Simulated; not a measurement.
# CH2O2 (formic acid) at HF/STO-3G

What is the electronic atomisation energy of CH2O2 (formic acid) at HF/STO-3G? 

The results are computed with an electronic-structure code.

49 further runs of the same task are left out: 49 set aside as unsound or not needed.

### 1 Starting point

CH2O2 has 5 atoms, charge 0, and is taken as a singlet. SMILES: `O=CO`. The shape is that of a PBE0-D4/def2-TZVP optimisation. This is one conformer, not always the lowest.

Bond lengths: O1–C2 1.194 Å, C2–O3 1.335 Å, C2–H4 1.099 Å, O3–H5 0.969 Å. Angles: O1–C2–O3 125.1°, O1–C2–H4 125.1°, O3–C2–H4 109.8°, C2–O3–H5 107.3°.

### 2 A single-point energy at HF/STO-3G

in.yaml reads:

```yaml
crystal:
  periodic: [false, false, false]
  atoms:
    - {symbol: O, position_ang: [-0.387130, -0.425720, 1.205310]}
    - {symbol: C, position_ang: [-0.230880, -0.347230, 0.024010]}
    - {symbol: O, position_ang: [0.456980, 0.613310, -0.598030]}
    - {symbol: H, position_ang: [-0.631770, -1.055030, -0.715060]}
    - {symbol: H, position_ang: [0.792790, 1.214660, 0.083770]}
basis:
  gaussian: {orbitals: STO-3G}
hamiltonian: {xc: hf}
output: {orbitals: {seedname: orbitals}}
accuracy: high
```

The run is started by

```console
$ dft run in.yaml --threads 1 --pin off --max-ram 3480MiB --events-out events.jsonl --progress --plain --runs-dir runs
```

The program printed:

```text
Warning: RAYON_NUM_THREADS=1 ignored (pool sized by the plan → 1); use --threads N
Functional definition: HF
  name "HF"
  exchange = exact_x
  correlation = 0
300 factors; integrals over basis functions are off by at most 3.1e-8 eV
mean field evaluation 1: about -5063.1336 eV, gradient 3.4e1 eV
mean field evaluation 2: about -5063.2431 eV, gradient 3.4e1 eV
mean field evaluation 4: about -5067.0818 eV, gradient 2.6e0 eV
mean field evaluation 8: about -5067.1396 eV, gradient 1.3e-2 eV
mean field -5067.13484755 eV, -186.2137710203 hartree, gradient 1.0e-8 eV, S^2 0.000000; 0 other end points of the search recorded, 0 dependent functions left out
reference -5067.13484755 eV, -186.2137710203 hartree; 12, 12 occupied and 5, 5 virtual orbitals, 300 factors
Total energy: -5067.13484755 eV, -186.2137710203 hartree
```

Wall time 0.08 s (1 thread of Arm Neoverse V2, shared host).

### 3 The C atom

in.yaml reads:

```yaml
basis:
  gaussian: {orbitals: STO-3G}
crystal:
  periodic: [false, false, false]
  atoms:
    - {symbol: C, position_ang: [0.000000, 0.000000, 0.000000]}
magnetization: {spin_polarized: true, initial_magnetization: 2}
hamiltonian: {xc: hf}
accuracy: high
```

The run is started by

```console
$ dft run in.yaml --threads 1 --pin off --max-ram 3480MiB --events-out events.jsonl --progress --plain --runs-dir runs
```

The program printed:

```text
Warning: RAYON_NUM_THREADS=1 ignored (pool sized by the plan → 1); use --threads N
[... 4 set-up lines as earlier in the session ...]
15 factors; integrals over basis functions are off by at most 9.8e-10 eV
mean field evaluation 1: about -1012.2198 eV, gradient 0.0e0 eV
mean field evaluation 2: about -1012.2198 eV, gradient 0.0e0 eV
mean field -1012.21982732 eV, -37.1983925466 hartree, gradient 0.0e0 eV, S^2 2.000000; 2 other end points of the search recorded, 0 dependent functions left out
reference -1012.21982732 eV, -37.1983925466 hartree; 4, 2 occupied and 1, 3 virtual orbitals, 15 factors
Total energy: -1012.21982732 eV, -37.1983925466 hartree
```

It took 0.02 s on 1 thread of Arm Neoverse V2, shared host.

### 4 The H atom, same level

run.yaml reads:

```yaml
crystal:
  periodic: [false, false, false]
  atoms:
    - symbol: H
      position_ang: [0.000000, 0.000000, 0.000000]
basis:
  gaussian:
    orbitals: STO-3G
accuracy: high
hamiltonian:
  xc: hf
magnetization:
  spin_polarized: true
  initial_magnetization: 1
```

The run is started by

```console
$ dft run run.yaml --threads 1 --pin off --max-ram 3480MiB --events-out events.jsonl --progress --plain --runs-dir runs
```

The program printed:

```text
Warning: RAYON_NUM_THREADS=1 ignored (pool sized by the plan → 1); use --threads N
[... 4 set-up lines as earlier in the session ...]
1 factors; integrals over basis functions are off by at most 4.6e-10 eV
mean field evaluation 1: about -12.6963 eV, gradient 0.0e0 eV
mean field evaluation 2: about -12.6963 eV, gradient 0.0e0 eV
mean field -12.69633895 eV, -0.4665818504 hartree, gradient 0.0e0 eV, S^2 0.750000; 0 other end points of the search recorded, 0 dependent functions left out
reference -12.69633895 eV, -0.4665818504 hartree; 1, 0 occupied and 0, 1 virtual orbitals, 1 factors
Total energy: -12.69633895 eV, -0.4665818504 hartree
```

Wall time 0.02 s (1 thread of Arm Neoverse V2, shared host).

### 5 The O atom at the same level

input.yaml reads:

```yaml
crystal:
  periodic: [false, false, false]
  atoms:
    - {symbol: O, position_ang: [0.000000, 0.000000, 0.000000]}
basis:
  gaussian:
    orbitals: STO-3G
magnetization:
  spin_polarized: true
  initial_magnetization: 2
accuracy: high
hamiltonian:
  xc: hf
```

Run the same way, it converges to -73.80415 Eh (log not shown).

### 6 Summary of results

Level: HF/STO-3G.

| quantity | value |
| --- | --- |
| molecule: total energy | -186.21377 Eh |
| molecule: HOMO energy | -9.83 eV |
| molecule: LUMO energy | 8.47 eV |
| molecule: HOMO–LUMO gap | 18.30 eV |
| C atom: total energy | -37.19839 Eh |
| C atom: ⟨S²⟩ | 2.000 |
| H atom: total energy | -0.46658 Eh |
| H atom: ⟨S²⟩ | 0.750 |
| O atom: total energy | -73.80415 Eh |
| O atom: ⟨S²⟩ | 2.000 |
| electronic atomisation energy | 12.896 eV |

What this shows: Taking the molecule apart into free atoms costs 12.90 eV (1244 kJ/mol), before zero-point energy and without spin-orbit coupling. Hartree–Fock lacks the correlation of the bonding pairs, which as a rule makes this value much too low; in minimal bases other errors can mask that. In a minimal basis such a difference can be off by several eV, whatever the method.
